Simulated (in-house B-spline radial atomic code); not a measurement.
**Pa²⁺: ionisation energy by several methods**

The task here is to estimate one member of a computed series from the others.

Method: non-relativistic, several functionals, spin-polarised; spherical all-electron atom at the radial basis limit. Code: in-house B-spline radial atomic code version 1.

## The system

- element: protactinium (Z = 91)
- charge: +2
- electrons: 89
- configuration: [Rn] 5f2 6d1
- nucleus: point

The outer shells:

[Rn] 5f2 6d1
```
[Rn] core
5f [↑ ][↑ ][  ][  ][  ][  ][  ]
6d [↑ ][  ][  ][  ][  ]
```

Where spins are not typed, each open shell is filled with up spins first.

The first run:

Input settings:

```ini
Z = 91
electrons = 89.0
configuration = [Rn] 5f2 6d1
hamiltonian = nr
method = lda,vwn
spin_polarised = True
```

Steps of the session up to this table: LDA (VWN5); Hartree-Fock; LDA (PW92); revTPSS; SCAN; PBEsol.

One of the session's tables, all rows but one given; the rest of the session is left out.

```
      method  ΔSCF (eV)
  LDA (VWN5)          ?
  LDA (PW92)     19.335
      PBEsol     19.188
     revTPSS     19.072
        SCAN     18.922
Hartree-Fock     18.320
```

Estimate the missing values for LDA (VWN5).

The run gave: ΔSCF (eV): 19.342. In the column «ΔSCF (eV)» it is the highest.

Members of this set that are not shown: 12 used exact exchange with fractional occupations of an open shell, which is unsound here.

Caveats from the session: These runs leave out relativity, which matters at this nuclear charge.

Run times: 6 timed runs behind this needed 0.45 to 1.1 s of wall time each (median 0.76 s), on one thread (processor not recorded).
